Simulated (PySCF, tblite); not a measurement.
# C₈H₁₃Al: geometry, infrared bands and NMR shifts

Wanted: the infrared bands and NMR shifts of C₈H₁₃Al (`C=CC1(C=C)C[CH2][AlH][CH2]1`), by calculation.

The runs use tblite 0.8.0 and PySCF 2.14.0, with density-fitted response routines of our own; the level of theory stands in each step. All values are computed, except where a source is named. Atoms are numbered from 0 throughout.

### 1 Starting geometry

22 atoms, charge 0, multiplicity 1; geometry from: force field or distance geometry start.

Bonds of the start (Å): C0–C1 1.29, C1–C2 1.50, C2–C3 1.49, C3–C4 1.31, C2–C5 1.50, C5–C6 1.51, C6–Al7 2.03, Al7–C8 2.02, C8–C2 1.49, C0–H9 1.11, C0–H10 1.10, C1–H11 1.10, C3–H12 1.09, C4–H13 1.09, C4–H14 1.07, C5–H15 1.09, C5–H16 1.11, C6–H17 1.10, C6–H18 1.09, Al7–H19 1.62, C8–H20 1.09, C8–H21 1.10.

### 2 Relaxing the molecule with GFN2-xTB

What the job is given:

```
{"job": {"kind": "relax", "xc": "GFN2-xTB", "basis": "xTB"}, "charge": 0, "multiplicity": 1}
C     -2.226500    -0.804500    -1.168000
C     -1.174200    -1.147700    -0.511000
C     -0.118700    -0.212400     0.008900
C     -0.811600     1.083700     0.228000
C     -1.320600     1.481200     1.370300
C      0.900300    -0.141700    -1.084000
C      1.999400     0.810200    -0.660300
Al     2.289000     0.012600     1.185500
C      0.471800    -0.867000     1.214600
H     -2.922800    -1.609800    -1.474300
H     -2.474000     0.236400    -1.423900
H     -1.010000    -2.207000    -0.286100
H     -0.897900     1.751200    -0.626400
H     -1.795200     2.466800     1.380800
H     -1.308200     0.927900     2.290000
H      1.271300    -1.115300    -1.402300
H      0.411500     0.324800    -1.958600
H      1.666000     1.848700    -0.521600
H      2.892700     0.696300    -1.270500
H      3.596500    -0.905700     1.425800
H     -0.014100    -0.647300     2.169800
H      0.564900    -1.962300     1.112200
```

Run with:

```console
$ OMP_NUM_THREADS=1 python probes_run.py task.json out
```

One launch serves the whole session: the jobs run in the order shown.

Standard output:

```text
step      E/eV     max force
  0    -671.74641    2.864
  1    -672.02834    2.792
  2    -672.23969    1.269
  3    -672.35627    0.860
  4    -672.44195    0.673
  5    -672.50271    0.749
  6    -672.54199    0.552
  7    -672.56375    0.417
  8    -672.57537    0.320
  9    -672.58287    0.198
 10    -672.58869    0.166
 11    -672.59437    0.166
 12    -672.59937    0.157
 13    -672.60421    0.169
 14    -672.60878    0.155
 15    -672.61308    0.142
 16    -672.61713    0.137
 17    -672.62109    0.151
 18    -672.62481    0.132
 19    -672.62835    0.150
 20    -672.63172    0.126
 21    -672.63486    0.123
 22    -672.63815    0.126
 23    -672.64211    0.142
 24    -672.64663    0.180
 25    -672.65088    0.150
 26    -672.65410    0.105
 27    -672.65640    0.102
 28    -672.65854    0.100
 29    -672.66076    0.109
 30    -672.66279    0.092
 31    -672.66472    0.091
 32    -672.66696    0.112
 33    -672.66988    0.122
 34    -672.67335    0.150
 35    -672.67675    0.129
 36    -672.67982    0.126
 37    -672.68287    0.142
 38    -672.68640    0.153
 39    -672.69025    0.176
 40    -672.69427    0.129
 41    -672.69741    0.135
 42    -672.70293    0.171
 43    -672.71073    0.279
 44    -672.72143    0.350
 45    -672.73142    0.285
 46    -672.73473    0.320
 47    -672.74892    0.235
 48    -672.75784    0.181
 49    -672.77431    0.256
 50    -672.78489    0.266
 51    -672.79877    0.293
 52    -672.81137    0.253
 53    -672.82593    0.199
 54    -672.83523    0.322
 55    -672.84346    0.302
 56    -672.85162    0.284
 57    -672.85931    0.212
 58    -672.86532    0.174
 59    -672.87086    0.192
 60    -672.87907    0.167
 61    -672.88546    0.131
 62    -672.88923    0.131
 63    -672.89197    0.150
 64    -672.89490    0.116
 65    -672.89898    0.101
 66    -672.90158    0.112
 67    -672.90415    0.112
 68    -672.90693    0.154
 69    -672.91098    0.167
 70    -672.91567    0.171
 71    -672.91963    0.131
 72    -672.92178    0.103
 73    -672.92329    0.096
 74    -672.92498    0.099
 75    -672.92793    0.112
 76    -672.93113    0.145
 77    -672.93502    0.151
 78    -672.93915    0.136
 79    -672.94311    0.121
 80    -672.94633    0.118
 81    -672.94915    0.116
 82    -672.95190    0.103
 83    -672.95474    0.096
 84    -672.95751    0.110
 85    -672.95993    0.115
 86    -672.96202    0.099
 87    -672.96389    0.107
 88    -672.96567    0.143
 89    -672.96753    0.101
 90    -672.96990    0.109
 91    -672.97266    0.116
 92    -672.97514    0.147
 93    -672.97756    0.157
 94    -672.97920    0.098
 95    -672.98014    0.059
 96    -672.98072    0.051
 97    -672.98116    0.048
 98    -672.98157    0.057
 99    -672.98202    0.053
100    -672.98253    0.056
101    -672.98302    0.050
102    -672.98339    0.043
103    -672.98361    0.030
104    -672.98378    0.027
105    -672.98395    0.034
106    -672.98413    0.038
107    -672.98428    0.032
108    -672.98442    0.031
109    -672.98456    0.036
110    -672.98476    0.033
111    -672.98500    0.029
112    -672.98522    0.026
113    -672.98539    0.028
114    -672.98553    0.028
115    -672.98568    0.024
116    -672.98586    0.025
117    -672.98604    0.035
118    -672.98619    0.028
119    -672.98632    0.022
120    -672.98642    0.019
121    -672.98649    0.015
122    -672.98656    0.017
123    -672.98663    0.021
124    -672.98674    0.023
125    -672.98687    0.021
126    -672.98700    0.025
127    -672.98712    0.024
128    -672.98724    0.022
129    -672.98737    0.028
130    -672.98750    0.022
131    -672.98762    0.021
132    -672.98772    0.024
133    -672.98783    0.028
134    -672.98797    0.024
135    -672.98810    0.019
136    -672.98818    0.017
137    -672.98824    0.017
138    -672.98831    0.018
139    -672.98841    0.021
140    -672.98854    0.024
141    -672.98865    0.021
142    -672.98872    0.014
143    -672.98877    0.018
144    -672.98881    0.018
145    -672.98885    0.013
146    -672.98887    0.010
147    -672.98888    0.006
```

Step by step: (not every step is listed)

| step | energy from step 0 (eV) | largest force (eV/Å) |
| --- | --- | --- |
| 0 | 0.0000 | 2.8640 |
| 1 | -0.2819 | 2.7918 |
| 2 | -0.4933 | 1.2688 |
| 3 | -0.6099 | 0.8598 |
| 4 | -0.6955 | 0.6729 |
| 5 | -0.7563 | 0.7486 |
| 6 | -0.7956 | 0.5517 |
| 7 | -0.8173 | 0.4169 |
| 8 | -0.8290 | 0.3201 |
| 21 | -0.8885 | 0.1230 |
| 34 | -0.9269 | 0.1497 |
| 47 | -1.0025 | 0.2349 |
| 60 | -1.1327 | 0.1669 |
| 73 | -1.1769 | 0.0964 |
| 86 | -1.2156 | 0.0988 |
| 99 | -1.2356 | 0.0535 |
| 112 | -1.2388 | 0.0264 |
| 125 | -1.2405 | 0.0209 |
| 138 | -1.2419 | 0.0182 |
| 142 | -1.2423 | 0.0143 |
| 143 | -1.2424 | 0.0181 |
| 144 | -1.2424 | 0.0177 |
| 145 | -1.2424 | 0.0125 |
| 146 | -1.2425 | 0.0104 |
| 147 | -1.2425 | 0.0057 |

Close pairs (by a distance rule), those that changed most:

| bond | before (Å) | after (Å) | change (Å) |
| --- | --- | --- | --- |
| Al7–H19 | 1.616 | 1.537 | -0.079 |
| C2–C5 | 1.496 | 1.558 | +0.062 |
| C2–C8 | 1.494 | 1.549 | +0.056 |
| C0–C1 | 1.287 | 1.321 | +0.034 |
| C0–H9 | 1.108 | 1.077 | -0.031 |
| C5–C6 | 1.514 | 1.545 | +0.030 |
| C6–Al7 | 2.032 | 2.007 | -0.025 |
| C0–H10 | 1.100 | 1.078 | -0.022 |

The end geometry stands in the next job.

### 3 Harmonic vibrations with GFN2-xTB

What the job is given:

```
{"job": {"kind": "ir", "xc": "GFN2-xTB", "basis": "xTB"}, "charge": 0, "multiplicity": 1}
C     -2.580938    -0.877572    -0.777660
C     -1.291895    -1.156516    -0.855073
C     -0.190747    -0.368857    -0.209448
C     -0.618640     1.022317     0.137181
C     -0.583575     1.565827     1.349554
C      0.992057    -0.200750    -1.209207
C      2.117420     0.656083    -0.587776
Al     1.713080     0.296749     1.344464
C      0.340101    -1.125560     1.033860
H     -3.325162    -1.507616    -1.235355
H     -2.947227    -0.012199    -0.249805
H     -0.959814    -2.044117    -1.379765
H     -0.904676     1.630214    -0.713458
H     -0.866612     2.593230     1.514669
H     -0.423215     0.976315     2.244158
H      1.371163    -1.198498    -1.437393
H      0.616644     0.231467    -2.141438
H      1.976405     1.705158    -0.884631
H      3.078080     0.362819    -1.023741
H      2.304787     0.886116     2.634198
H     -0.482685    -1.291836     1.738304
H      0.655037    -2.123386     0.707514
```

Standard output:

```text
mode    cm-1     km/mol
  1      76.1      0.26
  2      99.5      0.80
  3     152.7      4.89
  4     164.6      5.09
  5     218.1      1.69
  6     251.2      0.05
  7     312.5     10.64
  8     323.0      5.88
  9     357.7      3.57
 10     378.9     72.94
 11     403.7     19.58
 12     467.4     96.00
 13     478.6     46.11
 14     501.7      4.13
 15     532.3    122.12
 16     599.6     57.57
 17     625.3     38.84
 18     640.1    118.89
 19     667.7     15.79
 20     696.3    117.18
 21     749.7     36.41
 22     865.8      5.84
 23     881.1     37.39
 24     890.1     13.14
 25     938.3      0.58
 26     979.4      7.89
 27     992.9      2.80
 28    1000.5     14.10
 29    1019.2      6.24
 30    1022.3     10.54
 31    1068.7      9.55
 32    1087.2      9.85
 33    1108.2     16.04
 34    1156.0      1.93
 35    1176.8      0.89
 36    1218.6      1.45
 37    1257.8      2.40
 38    1279.9      2.41
 39    1297.3      4.75
 40    1322.6      0.17
 41    1389.0      1.10
 42    1412.6      2.97
 43    1463.5      0.68
 44    1469.9      5.76
 45    1491.7      0.27
 46    1660.2     17.12
 47    1702.0     22.89
 48    1834.2    608.59
 49    2872.8     29.48
 50    2906.8     34.20
 51    2927.5     26.93
 52    2929.7     28.05
 53    2935.9     71.81
 54    2971.3     46.25
 55    3013.4     25.46
 56    3035.1     38.16
 57    3043.8     40.43
 58    3097.0     40.13
 59    3097.5     13.53
 60    3119.9     60.97
```

The strongest bands and the atoms that carry them (share of the mass-weighted mode):

| cm⁻¹ | km/mol | atoms |
| --- | --- | --- |
| 379 | 72.9 | H19 59 %, H17 12 % |
| 467 | 96.0 | H19 51 %, H20 12 % |
| 532 | 122.1 | H19 24 %, H18 21 %, H17 17 %, C6 14 % |
| 640 | 118.9 | C6 15 %, Al7 13 %, C3 13 % |
| 696 | 117.2 | C1 16 %, C8 12 %, C3 11 % |
| 1834 | 608.6 | H19 96 % |
| 2936 | 71.8 | H16 84 % |
| 3120 | 61.0 | H9 50 %, H10 39 % |

### 4 NMR shieldings: PBE0/pcSseg-1

Same as in step 3 but for these lines:

```diff
@@ -1,2 +1,2 @@
-{"job": {"kind": "ir", "xc": "GFN2-xTB", "basis": "xTB"}, "charge": 0, "multiplicity": 1}
+{"job": {"kind": "nmr", "xc": "PBE0", "basis": "pcSseg-1"}, "charge": 0, "multiplicity": 1}
 C     -2.580938    -0.877572    -0.777660
```

Method: GIAO PBE0/pcSseg-1 NMR shielding, non-relativistic, gas phase.

Standard output:

```text
coarse grid: 18376 points
cycle   1  E = -554.3559596955  dE =  1.080e+00  |g| = 5.476e-01  |ddm| = 4.276e+00
cycle   2  E = -554.3245714692  dE =  3.139e-02  |g| = 6.469e-01  |ddm| = 1.164e+00
cycle   3  E = -554.4374813748  dE = -1.129e-01  |g| = 8.526e-02  |ddm| = 7.248e-01
cycle   4  E = -554.4388970977  dE = -1.416e-03  |g| = 4.356e-02  |ddm| = 1.316e-01
cycle   5  E = -554.4393343983  dE = -4.373e-04  |g| = 1.324e-02  |ddm| = 4.811e-02
cycle   6  E = -554.4393765335  dE = -4.214e-05  |g| = 3.229e-03  |ddm| = 1.599e-02
cycle   7  E = -554.4393792756  dE = -2.742e-06  |g| = 4.383e-04  |ddm| = 3.887e-03
final grid: 171392 points
cycle   8  E = -554.4963428858  dE = -5.868e-05  |g| = 9.545e-03  |ddm| = 5.198e-02
cycle   9  E = -554.4963295361  dE =  1.335e-05  |g| = 1.186e-02  |ddm| = 2.230e-02
cycle  10  E = -554.4963669604  dE = -3.742e-05  |g| = 1.756e-03  |ddm| = 1.365e-02
cycle  11  E = -554.4963677043  dE = -7.439e-07  |g| = 4.283e-04  |ddm| = 2.062e-03
cycle  12  E = -554.4963677458  dE = -4.151e-08  |g| = 1.320e-04  |ddm| = 4.472e-04
cycle  13  E = -554.4963677499  dE = -4.132e-09  |g| = 3.235e-05  |ddm| = 1.659e-04
cycle  14  E = -554.4963677502  dE = -2.669e-10  |g| = 3.855e-06  |ddm| = 4.697e-05
converged SCF energy = -554.4963677502

GIAO shielding tensors (ppm)
atom      isotropic    diamagn.    paramagn.     s11        s22        s33       span
  0 C       71.417     255.230    -183.813    -33.292     82.333    165.210    198.503
  1 C       28.438     252.893    -224.455    -95.876     42.300    138.890    234.765
  2 C      132.323     250.039    -117.716    117.894    123.042    156.032     38.137
  3 C       13.627     257.779    -244.153   -111.381      1.105    151.157    262.538
  4 C       70.866     258.217    -187.350    -43.200     83.513    172.287    215.487
  5 C      145.282     249.430    -104.148    132.237    138.352    165.258     33.021
  6 C      180.454     251.256     -70.802    169.309    182.213    189.840     20.531
  7 Al     329.722     795.945    -466.224    283.333    334.754    371.077     87.744
  8 C      163.511     250.231     -86.720    145.664    166.039    178.831     33.167
  9 H       26.623      28.511      -1.887     24.049     25.150     30.671      6.622
 10 H       26.828      32.877      -6.049     23.311     24.712     32.462      9.152
 11 H       25.304      32.496      -7.192     22.083     24.574     29.254      7.171
 12 H       24.856      34.535      -9.679     21.526     25.300     27.741      6.214
 13 H       26.140      30.384      -4.244     23.206     24.814     30.400      7.194
 14 H       25.899      32.752      -6.853     22.104     24.226     31.368      9.264
 15 H       30.243      33.588      -3.345     25.581     29.361     35.788     10.207
 16 H       29.723      32.987      -3.264     24.570     29.185     35.413     10.844
 17 H       31.309      30.888       0.422     26.489     29.146     38.294     11.805
 18 H       31.177      29.746       1.431     25.489     28.590     39.450     13.961
 19 H       26.558      28.744      -2.186     22.634     24.010     33.030     10.396
 20 H       31.417      32.757      -1.340     27.504     29.278     37.469      9.966
 21 H       31.103      32.472      -1.369     26.924     29.296     37.089     10.166
```

Run time: 54 s. Hardware: 1 thread of Arm Neoverse V1, shared host; peak memory 0.99 GiB.

The references, computed at this level on geometries of the same kind, shield at (ppm): 1H TMS 31.72, 13C TMS 186.9, 27Al AlH4- 490.0. Their shielding less the atom's gives the shift. The references are single molecules in the gas phase. Shifts against hydride references such as AlH4− lie on their own scale. Atoms listed in one row are averaged.

| atoms | environment | σ (ppm) | δ (ppm) |
| --- | --- | --- | --- |
| C1, C3 | alkene CH | 21.0 | 165.9 |
| C0, C4 | terminal =CH2 carbon | 71.1 | 115.8 |
| C2 | allylic quaternary sp3 carbon | 132.3 | 54.6 |
| C5 | sp3 CH2 in a ring | 145.3 | 41.6 |
| C8 | sp3 CH2 bonded to Al | 163.5 | 23.4 |
| C6 | sp3 CH2 bonded to Al | 180.5 | 6.5 |
| H11, H12 | hydrogen on an alkene CH | 25.08 | 6.64 |
| H10, H14 | hydrogen on a terminal =CH2 carbon | 26.36 | 5.35 |
| H9, H13 | hydrogen on a terminal =CH2 carbon | 26.38 | 5.34 |
| H19 | hydrogen on an aluminium bonded to 2 C, in a 5-membered ring | 26.56 | 5.16 |
| H15, H16 | hydrogen on an sp3 CH2 in a ring | 29.98 | 1.73 |
| H17, H18 | hydrogen on an sp3 CH2 bonded to Al | 31.24 | 0.47 |
| H20, H21 | hydrogen on an sp3 CH2 bonded to Al | 31.26 | 0.46 |
| Al7 | aluminium bonded to 2 C, H, in a 5-membered ring | 329.7 | 160.2 |

The run also stored atomic charges by several schemes (e):

| atoms | Mulliken | IAO | Hirshfeld | ESP fit |
| --- | --- | --- | --- | --- |
| C0, C4 | -0.16 | -0.34 | -0.10 | -0.40 |
| C1, C3 | -0.08 | -0.10 | -0.01 | -0.22 |
| C2 | -0.57 | 0.01 | 0.01 | 0.54 |
| C5 | -0.10 | -0.24 | -0.07 | 0.21 |
| C6 | -0.55 | -0.61 | -0.23 | -0.56 |
| Al7 | 0.87 | 0.80 | 0.45 | 0.67 |
| C8 | -0.42 | -0.60 | -0.23 | -0.72 |

Mayer bond orders: C0–C1 1.99, C1–C2 1.03, C2–C3 0.96, C3–C4 1.87, C2–C5 0.95, C5–C6 1.01, C6–Al7 0.83, Al7–C8 0.80, C8–C2 0.95.

Ring of atoms C2, C5, C6, Al7, C8: NICS(0) -6.7, NICS(1) -7.0, NICS(1)zz -7.0 ppm (means of both faces; NICS(1) differs between them: -10.7 and -3.3).

The two faces differ (NICS(1)zz -12.2 and -1.8 ppm).

### 5 What came out

| quantity | value |
| --- | --- |
| strongest single infrared mode (GFN2-xTB) | 1834 cm⁻¹, 609 km/mol |
| zero-point energy (GFN2-xTB) | 111.0 kcal/mol |
| 13C shifts against TMS (PBE0/pcSseg-1, means over atoms taken as alike) | 165.9, 115.8, 54.6, 41.6, 23.4, 6.5 ppm |
| 1H shifts against TMS (PBE0/pcSseg-1, means over atoms taken as alike) | 6.64, 5.35, 5.34, 5.16, 1.73, 0.47, 0.46 ppm |
| 27Al shifts against AlH4- (PBE0/pcSseg-1) | 160.2 ppm |

**Reading.** The optimisation took 147 steps and gained 1.242 eV; among the close pairs (by a distance rule), Al7–H19 changed most, from 1.616 to 1.537 Å. No mode is imaginary among the 60: a minimum at this level. The strongest single mode, at 1834 cm⁻¹, moves mainly H19. GFN2-xTB is a fitted tight-binding method: band positions and strengths are rough. Its intensities can rank the bands wrongly. H11, H12 (mean) (hydrogen on an alkene CH) lies farthest downfield among hydrogen, at 6.64 ppm; olefinic region. At PBE0/pcSseg-1: The widest tensor belongs to C1, C3: span 249 ppm, with a paramagnetic part of -234 ppm.
